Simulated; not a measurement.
# NaRuN3: a trial structure relaxed, part 2 of 2

Aim: relax a trial structure of NaRuN3 and see where it ends.

DFT PBE, scalar-relativistic, plane waves, PAW.

**4. Full relaxation**

The end of the coarse run is made exact in the group found at a tolerance of 0.06 Å and reduced to its primitive cell. The moments had died out, so spin is switched off.

input.yaml

```yaml
crystal:
  lattice:
    - [3.8638434766, 0.0, 0.0]
    - [0.0, 3.8638434766, 0.0]
    - [0.0, 0.0, 3.8638434766]
  atoms:
    - { symbol: Na, position: [0.5, 0.5, 0.5] }
    - { symbol: Ru, position: [0.0, 0.0, 0.0] }
    - { symbol: "N", position: [0.5, 0.0, 0.0] }
    - { symbol: "N", position: [0.0, 0.5, 0.0] }
    - { symbol: "N", position: [0.0, 0.0, 0.5] }
basis:
  ecutwfc: 420
kpoints:
  mp_grid: { grid: [10, 10, 10] }
hamiltonian:
  xc: pbe
scf:
  occupations: { method: gaussian, width: 0.1 }
output:
  forces: true
  stress: true
  eigenvalues: true
  write_density: true
  write_potential: true
  elf: true
  volumetric_format: npy
relax:
  adjacent_minimum: "off"
  f_tol: 0.01
  max_steps: 80
  cell: { stress_tol: 0.05 }
```

Command:

```console
$ dft run input.yaml --threads 1 --pin off --max-ram 2048MiB --backend cpu --events-out ev --progress --plain --runs-dir out
```

Output:

```text
Warning: RAYON_NUM_THREADS=1 ignored (pool sized by the plan → 1); use --threads N
Engine: dft, aarch64-unknown-linux-gnu
Pseudopotentials: kind: paw
Pseudopotential: Na, paw, valence charge 9, recommended cutoff 420 eV (normal), Na.paw
Pseudopotential: Ru, paw, valence charge 16, recommended cutoff 420 eV (normal), Ru.paw
Pseudopotential: N, paw, valence charge 5, recommended cutoff 420 eV (normal), N.paw
Functional definition: PBE
  parameter kappa = 0.804
  parameter beta = 0.06672455060314922
  exchange = pbe_x(kappa = kappa, mu = beta*pi^2/3)
  correlation = pbe_c(beta = beta)
Crystal: 5 atoms, lattice volume = 57.684 Å³
Basis set: ecut = 420 eV, 1141 PW (Γ), exchange–correlation on 54×54×54 points (8 copies of the dense FFT grid, shifted against one another)
Bands: 25, of which v1, the nominal top of the filled ones, is band 20 counted from 1 (19 counted from 0)
Symmetry: 48 space group operations
Space group: Pm-3m (ITA 221), of the structure as read, at distance tolerance 3.9e-5 Å
k-points: 56 of 1000
Non-local potential: Na, projectors of the file, l = 0: 3, l = 1: 2, l = 2: 1
Non-local potential: Ru, projectors of the file, l = 0: 3, l = 1: 2, l = 2: 2, l = 3: 1
Non-local potential: N, projectors of the file, l = 0: 2, l = 1: 2, l = 2: 1
PAW form: soft (Blöchl's): semilocal exchange-correlation on the pseudo side does not see the compensation charge
PAW one-centre angular grid: Na, 110 points (default); XC on 64 Gauss nodes
PAW one-centre angular grid: Ru, 590 points (default); XC on 64 Gauss nodes
PAW one-centre angular grid: N, 110 points (default); XC on 64 Gauss nodes
Initial density: superposition of atomic densities (neutral atoms: chi_scale 0, normalization atom), corrected by the library's trained network
Initial wavefunctions: pseudopotential atomic-orbital guess
Functional: x = pbe(κ = 0.804, μ = 0.2195149727645171), c = pbe(β = 0.06672455060314922)
SCF iter   1: F=—  HF=-8512.865538 eV  |F-HF|=—  |Δ(HF+E_count)|=         —  Δρ=1.51e-2  dr2=1.74e-1  ethr=1.77e-3  ⟨swp⟩=5.7  Hψ=5586  notcnv=0
preconditioner: auto → Kerker (q_TF=auto, 2.567 Å⁻¹)  [metal: Δε(μ)=0.020 eV  Ē_g=12.063 eV  σ=0.100 eV  W_gap=0.11  n_scr=18 (ndim 8)  ℏωp=26.8 eV  f_vac=0.008  D(μ)=5.50/eV (n_scr^D=80)]
SCF iter   2: F=—  HF=-8512.852727 eV  |F-HF|=—  |Δ(HF+E_count)|=   1.28e-2  Δρ=6.78e-3  dr2=3.65e-2  ethr=4.34e-4  ⟨swp⟩=1.0  Hψ=1849  notcnv=0
SCF iter   3: F=—  HF=-8512.848774 eV  |F-HF|=—  |Δ(HF+E_count)|=   3.95e-3  Δρ=8.65e-4  dr2=3.74e-4  ethr=9.13e-5  ⟨swp⟩=1.5  Hψ=1401  notcnv=0
SCF iter   4: F=—  HF=-8512.848770 eV  |F-HF|=—  |Δ(HF+E_count)|=   4.26e-6  Δρ=2.92e-4  dr2=7.20e-5  ethr=9.36e-7  ⟨swp⟩=2.0  Hψ=2472  notcnv=0
SCF iter   5: F=—  HF=-8512.848591 eV  |F-HF|=—  |Δ(HF+E_count)|=   1.79e-4  Δρ=1.27e-4  dr2=1.58e-5  ethr=1.80e-7  ⟨swp⟩=1.7  Hψ=2028  notcnv=0
SCF iter   6: F=—  HF=-8512.848586 eV  |F-HF|=—  |Δ(HF+E_count)|=   5.09e-6  Δρ=5.50e-5  dr2=6.59e-7  ethr=3.94e-8  ⟨swp⟩=2.0  Hψ=2397  notcnv=0
SCF iter   7: F=—  HF=-8512.848586 eV  |F-HF|=—  |Δ(HF+E_count)|=   2.11e-7  Δρ=2.29e-5  dr2=2.44e-7  ethr=2.50e-10  ⟨swp⟩=9.5  Hψ=9014  notcnv=0
SCF iter   8: F=-8512.848586 eV  HF=-8512.848586 eV  |F-HF|=1.70e-9  |Δ(HF+E_count)|=   8.32e-9  Δρ=3.41e-6  dr2=5.74e-9  ethr=2.50e-10  ⟨swp⟩=7.4  Hψ=7924  notcnv=0
SCF 1 converged in 8 iterations: F = -8512.848586 eV  dr2 = 5.74e-9
relax step   1: F+E_penalty+E_count = -8512.84858590 eV  Δ(F+E_penalty+E_count) = +0.000e0 eV  max|allowed force component| = 7.711e-30 eV/Å  Δτ_max = 0.0000 Å  P = +0.796 GPa  Ω = 57.684 Å³  (8 SCF iters, dr2 threshold 1.00e-7 eV, accepted)
Crystal: 5 atoms, lattice volume = 57.891 Å³
Initial density: handed on by an earlier stage of this run
Initial wavefunctions: those handed on with the density
iter 1 solved again at ethr=5.91e-6 eV; its pass at ethr=3.10e-3 eV (dr2=2.36e-3 eV) is discarded
SCF iter   1: F=—  HF=-8512.849007 eV  |F-HF|=—  |Δ(HF+E_count)|=         —  Δρ=1.72e-3  dr2=2.32e-3  ethr=5.91e-6  ⟨swp⟩=1.0  Hψ=5261  notcnv=0
preconditioner: auto → LDOS  [metal: Δε(μ)=0.019 eV  Ē_g=12.020 eV  σ=0.100 eV  W_gap=0.11  n_scr=18 (ndim 8)  ℏωp=26.7 eV  f_vac=0.014  D(μ)=6.66/eV (n_scr^D=80)  β→1.0]
SCF iter   2: F=—  HF=-8512.848737 eV  |F-HF|=—  |Δ(HF+E_count)|=   2.70e-4  Δρ=5.71e-4  dr2=1.62e-4  ethr=5.80e-6  ⟨swp⟩=1.1  Hψ=1405  notcnv=0
SCF iter   3: F=—  HF=-8512.848569 eV  |F-HF|=—  |Δ(HF+E_count)|=   1.68e-4  Δρ=2.82e-4  dr2=5.31e-5  ethr=4.06e-7  ⟨swp⟩=2.1  Hψ=2477  notcnv=0
SCF iter   4: F=-8512.848563 eV  HF=-8512.848563 eV  |F-HF|=4.18e-7  |Δ(HF+E_count)|=   6.25e-6  Δρ=3.78e-5  dr2=4.12e-7  ethr=1.25e-9  ⟨swp⟩=7.6  Hψ=9687  notcnv=0
SCF 2 converged in 4 iterations: F = -8512.848563 eV  dr2 = 4.12e-7
relax step   2: F+E_penalty+E_count = -8512.84856276 eV  Δ(F+E_penalty+E_count) = +2.315e-5 eV  max|allowed force component| = 1.152e-29 eV/Å  Δτ_max = 0.0000 Å  P = +0.133 GPa  Ω = 57.891 Å³  energy of the carried Pulay correction = -6.191e-4 eV  (4 SCF iters, dr2 threshold 5.00e-7 eV, accepted)
Crystal: 5 atoms, lattice volume = 57.933 Å³
iter 1 solved again at ethr=2.48e-7 eV; its pass at ethr=3.10e-3 eV (dr2=9.92e-5 eV) is discarded
SCF iter   1: F=—  HF=-8512.848641 eV  |F-HF|=—  |Δ(HF+E_count)|=         —  Δρ=3.55e-4  dr2=9.69e-5  ethr=2.48e-7  ⟨swp⟩=1.0  Hψ=5256  notcnv=0
preconditioner: auto → LDOS  [metal: Δε(μ)=0.018 eV  Ē_g=12.019 eV  σ=0.100 eV  W_gap=0.10  n_scr=18 (ndim 8)  ℏωp=26.7 eV  f_vac=0.014  D(μ)=6.61/eV (n_scr^D=80)  β→1.0]
SCF iter   2: F=—  HF=-8512.848457 eV  |F-HF|=—  |Δ(HF+E_count)|=   1.84e-4  Δρ=1.20e-4  dr2=7.77e-6  ethr=2.42e-7  ⟨swp⟩=1.1  Hψ=1405  notcnv=0
SCF iter   3: F=—  HF=-8512.848456 eV  |F-HF|=—  |Δ(HF+E_count)|=   1.68e-6  Δρ=5.30e-5  dr2=1.84e-6  ethr=1.94e-8  ⟨swp⟩=1.9  Hψ=2301  notcnv=0
SCF iter   4: F=-8512.848455 eV  HF=-8512.848455 eV  |F-HF|=1.90e-8  |Δ(HF+E_count)|=   2.29e-7  Δρ=8.25e-6  dr2=1.67e-8  ethr=1.10e-10  ⟨swp⟩=6.8  Hψ=8884  notcnv=0
SCF 3 converged in 4 iterations: F = -8512.848455 eV  dr2 = 1.67e-8
relax step   3: F+E_penalty+E_count = -8512.84845527 eV  Δ(F+E_penalty+E_count) = +1.075e-4 eV  max|allowed force component| = 1.554e-29 eV/Å  Δτ_max = 0.0000 Å  P = -0.002 GPa  Ω = 57.933 Å³  energy of the carried Pulay correction = -7.433e-4 eV  (4 SCF iters, dr2 threshold 4.41e-8 eV, accepted)
Initial wavefunctions: pseudopotential atomic-orbital guess (no wavefunctions were taken with the density)
iter 1 solved again at ethr=1.05e-7 eV; its pass at ethr=3.10e-3 eV (dr2=4.20e-5 eV) is discarded
SCF iter   1: F=—  HF=-8512.849418 eV  |F-HF|=—  |Δ(HF+E_count)|=         —  Δρ=2.68e-5  dr2=7.61e-8  ethr=1.05e-7  ⟨swp⟩=3.0  Hψ=9627  notcnv=0
preconditioner: auto → LDOS  [metal: Δε(μ)=0.017 eV  Ē_g=12.020 eV  σ=0.100 eV  W_gap=0.09  n_scr=18 (ndim 8)  ℏωp=26.7 eV  f_vac=0.014  D(μ)=6.59/eV (n_scr^D=80)  β→1.0]
SCF iter   2: F=—  HF=-8512.849246 eV  |F-HF|=—  |Δ(HF+E_count)|=   1.71e-4  Δρ=1.27e-5  dr2=4.22e-8  ethr=1.90e-10  ⟨swp⟩=3.0  Hψ=3548  notcnv=0
SCF iter   3: F=—  HF=-8512.849246 eV  |F-HF|=—  |Δ(HF+E_count)|=   1.60e-9  Δρ=3.91e-6  dr2=3.30e-9  ethr=1.05e-10  ⟨swp⟩=2.0  Hψ=1794  notcnv=0
SCF iter   4: F=—  HF=-8512.849246 eV  |F-HF|=—  |Δ(HF+E_count)|=   1.98e-9  Δρ=1.40e-6  dr2=5.37e-10  ethr=8.26e-12  ⟨swp⟩=2.2  Hψ=2335  notcnv=0
SCF iter   5: F=-8512.849246 eV  HF=-8512.849246 eV  |F-HF|=2.73e-11  |Δ(HF+E_count)|=  3.20e-10  Δρ=2.89e-7  dr2=4.18e-11  ethr=1.00e-12  ⟨swp⟩=4.7  Hψ=6908  notcnv=0
SCF 4 converged in 5 iterations: F = -8512.849246 eV  dr2 = 4.18e-11
relax step   4: F+E_penalty+E_count = -8512.84924630 eV  Δ(F+E_penalty+E_count) = -7.910e-4 eV  max|allowed force component| = 6.022e-29 eV/Å  Δτ_max = 0.0000 Å  P = +0.017 GPa  Ω = 57.933 Å³  stress off target by 1.73e-2 GPa  SCF on the basis re-selected at this cell (its energy is not comparable with the rows above)  (5 SCF iters)
basis re-selected at this cell: Δ(F+E_penalty+E_count) = -7.910e-4 eV, ΔP = +0.020 GPa vs the last step (what re-selecting the basis moved, of the pressure what is left beyond the Pulay correction that the steps carried, after the strain that the cell walked since its last selection, with what the two solves' SCF thresholds leave and, on support functions, any second-order correction that the steps lacked; it is no measure of the basis error at this ecutwfc). This SCF's stress stands 1.73e-2 GPa from its target on what of the cell is left free (relax.cell.stress_tol is 5.00e-2 GPa) and its largest allowed force component is 6.02e-29 eV/Å (relax.f_tol is 1.00e-2 eV/Å): within both
SCF converged after 5 iterations
Free energy (F): -8512.849246 eV
Harris-Foulkes:  -8512.849246 eV  (|F-HF|=2.73e-11)
Internal energy: -8512.816301 eV  (E = F + TS)
E sigma→0 (E₀):  -8512.832774 eV
Entropy (-TS):   -0.032945 eV (-6.589 meV/atom)
Fermi energy:    9.480010 eV
--- Per-component energies (eV) ---
  E_band       = -430.847791
  E_kinetic    = 1010.909048
  E_local      = -3717.611607  (includes V_loc(G=0)·N_el)
  E_nonlocal   = 591.298880
  E_hartree    = 1254.345541
  E_xc         = -405.502032
  E_vxc        = -512.632160  (∫ρ·V_xc dr)
  E_paw        = -4100.467723  (= ΣΔE_a)
  E_vpaw       = -311.502862  (= ΣTr[D̂ρ^β])
  E_aug_tail   = 0.000061  (compensation charges beyond the density's cutoff)
  E_ewald      = -3145.788468
  E_smearing   = -0.032945  (= −TS)
  E_closure    = -0.000000  (closes the sum)
  Σ components = -8512.849246   (vs F -8512.849246, Δ=0.00e0)
--- Forces (eV/Å), atoms counted from 1 ---
  atom   1  Na     0.00000000     0.00000000    -0.00000000
  atom   2  Ru    -0.00000000    -0.00000000     0.00000000
  atom   3  N      0.00000000     0.00000000     0.00000000
  atom   4  N      0.00000000    -0.00000000     0.00000000
  atom   5  N     -0.00000000     0.00000000    -0.00000000
  max |Σ_I F_I| component: 9.86e-29 eV/Å
--- Stress (GPa, compression-positive) ---
        0.017331       0.000000      -0.000000
        0.000000       0.017331       0.000000
       -0.000000       0.000000       0.017331
  P = ⅓ Tr σ = 0.0173 GPa (0.173 kbar)
--- Band table (eV; the first three rows and the last of 56) ---
  k-point 0: bands = ["-65.5576", "-41.4912", "-35.4960", "-35.4960", "-35.4960", "-13.4089", "-13.4089", "-13.4089", "-6.0981", "-4.6386", "-4.6386", "5.7551", "5.7551", "5.7551", "6.3527", "6.3527", "6.3527", "8.5832", "8.5832", "8.5832", "9.2001", "9.2001", "9.2001", "10.3818", "10.3818"]
  k-point 1: bands = ["-65.5576", "-41.4912", "-35.4971", "-35.4959", "-35.4959", "-13.4115", "-13.4087", "-13.4087", "-6.0367", "-4.6335", "-4.5939", "5.3934", "5.5763", "5.5763", "6.3561", "6.3701", "6.3701", "8.4601", "8.5195", "8.7481", "8.7481", "9.2827", "9.2827", "10.3868", "11.3423"]
  k-point 2: bands = ["-65.5576", "-41.4911", "-35.5001", "-35.4956", "-35.4956", "-13.4180", "-13.4082", "-13.4082", "-5.8791", "-4.6201", "-4.4554", "4.4631", "5.2123", "5.2123", "6.3648", "6.3906", "6.3906", "7.6934", "8.3577", "8.9378", "8.9378", "9.6697", "9.6697", "10.3981", "12.6544"]
  k-point 55: bands = ["-65.5572", "-41.4900", "-35.5054", "-35.5054", "-35.5054", "-13.4227", "-13.4227", "-13.4227", "-3.5950", "-3.5950", "-3.5950", "1.9325", "1.9325", "2.9729", "2.9729", "2.9729", "3.2077", "10.1560", "10.1560", "10.1560", "10.7859", "10.7859", "10.7859", "15.7891", "17.7233"]
--- Relaxed structure (3 steps of the walk, 3 accepted, 1 SCFs on fresh bases) ---
  F+E_penalty+E_count = -8512.84924630 eV   max|allowed force component| = 6.022e-29 eV/Å   (the final SCF, on the basis selected at the relaxed cell)
  cell:  # Å, volume = 57.9326 Å³
    - [3.8693768734934078, 4.49383653690355e-34, 1.6049416203226965e-35]
    - [4.81482486096809e-34, 3.8693768734934078, -2.5679065925163143e-34]
    - [1.6049416203226965e-35, -2.5679065925163143e-34, 3.8693768734934078]
  atoms:
    - { symbol: Na, position: [0.49999999999999994, 0.49999999999999994, 0.49999999999999994] }
    - { symbol: Ru, position: [-6.230615823472166e-37, -4.867668614661263e-39, 9.735337225015825e-38] }
    - { symbol: N, position: [0.49999999999999994, -4.867668607113934e-39, 9.735337224449121e-38] }
    - { symbol: N, position: [-1.1422795676315355e-36, 0.49999999999999994, 9.73533722444959e-38] }
    - { symbol: N, position: [-1.142279567631527e-36, -4.867668609465967e-39, 0.49999999999999994] }
```

Run time: 22 s. Hardware: 1 thread of Arm Neoverse V1, shared host; peak memory 0.37 GiB.

Step by step:

| step | E - E(step 1) (eV/cell) | largest force component (eV/Å) | pressure (GPa) | volume (Å³) |
| --- | --- | --- | --- | --- |
| 1 | 0.0000 | 0.0000 | 0.80 | 57.68 |
| 2 | 0.0000 | 0.0000 | 0.13 | 57.89 |
| 3 | 0.0001 | 0.0000 | 0.00 | 57.93 |
| 4 | -0.0007 | 0.0000 | 0.02 | 57.93 |

Step 1 is the start. Step 4 repeats the geometry before it on a plane-wave basis chosen anew for that cell, so its energy need not be comparable with the rows above.

|  | before | after | change |
| --- | --- | --- | --- |
| a (Å) | 3.864 | 3.869 | +0.1 % |
| b (Å) | 3.864 | 3.869 | +0.1 % |
| c (Å) | 3.864 | 3.869 | +0.1 % |
| volume (Å³/atom) | 11.54 | 11.59 | +0.4 % |
| shortest distance (Å) | 1.932 | 1.935 | +0.1 % |
| space group (0.01 Å) | Pm-3m | Pm-3m | same |

The run keeps the 48 symmetry operations of the start, so it could not have lowered the symmetry.

Density in a lattice plane of the grid's cell (edges 3.87 and 3.87 Å, at 1.000 of the third edge), which holds Ru and N.

Ten even steps from ' ' (0.03 e/Å³) to '@' (9.99 e/Å³):
```
@@@@%%++--..  ....::----------::....  ..--++%%@@
####**==::..    ....::::::::::....    ..::==**##
====--::..          ..........          ..::--==
::....                                      ....
..                                              
....                                          ..
......                                      ....
--::::..                                  ..::::
----::::..                              ..::::--
------::..                              ..::----
----::::..                              ..::::--
--::::..                                  ..::::
......                                      ....
....                                          ..
..                                              
::....                                      ....
====--::..          ..........          ..::--==
####**==::..    ....::::::::::....    ..::==**##
@@@@%%++--..  ....::----------::....  ..--++%%@@
@@@@%%**--........::----------::........--**%%@@
```
Columns run along the first of these edges and rows up along the second, over one cell in 24 and 20 even steps from the bottom left corner. Atoms in the plane (fractional): Ru at (1.00, 0.00), N at (0.50, 0.00), N at (1.00, 0.50).

ELF in the same plane.

Ten even steps from '0' (0.02) to '9' (0.83):
```
357764269974247996246775
778753258998789985235787
777542257999999975224577
443322235789998753222334
322222123467776432122222
776653211223432211235667
999986311001110011368999
789998531000000013589998
247998742000000024789974
015899742000000024799851
247998742000000024789974
789998531000000013589998
999986311001110011368999
776653211223432211235667
322222123467776432122222
443322235789998753222334
777542257999999975224577
778753258998789985235787
357764269974247996246775
136764369862026896346763
```
Columns run along the first of these edges and rows up along the second, over one cell in 24 and 20 even steps from the bottom left corner. Atoms in the plane (fractional): Ru at (1.00, 0.00), N at (0.50, 0.00), N at (1.00, 0.50).

Both are smooth fields of the valence electrons: close to the nuclei they are not physical.

Maxima of ELF outside the ion cores: 0.83 in the shell around N, 0.6 Å from N.

**5. Results**

The summary covers parts 1 to 2. Changes of volume or cell count from the first structure of part 1.

| quantity | value |
| --- | --- |
| symmetry at the end (tolerance 0.05 Å) | space group Pm-3m (No. 221) |
| conventional cell | a = 3.869 Å, b = 3.869 Å, c = 3.869 Å, α = 90.00°, β = 90.00°, γ = 90.00° |
| volume | 11.59 Å³/atom |
| energy over the elements (uncorrected; H, N, O, F and Cl as molecules) | +0.86 eV/atom |
| gap on the mesh | none (metal) |

The space group Pm-3m (No. 221) is kept, and the volume per atom shrinks by 6.3 % from the first guess. With a positive formation energy it can't be a ground state. No finished test with a distortion of lower symmetry is shown, so the end may be a saddle point. Other magnetic orders were not searched.
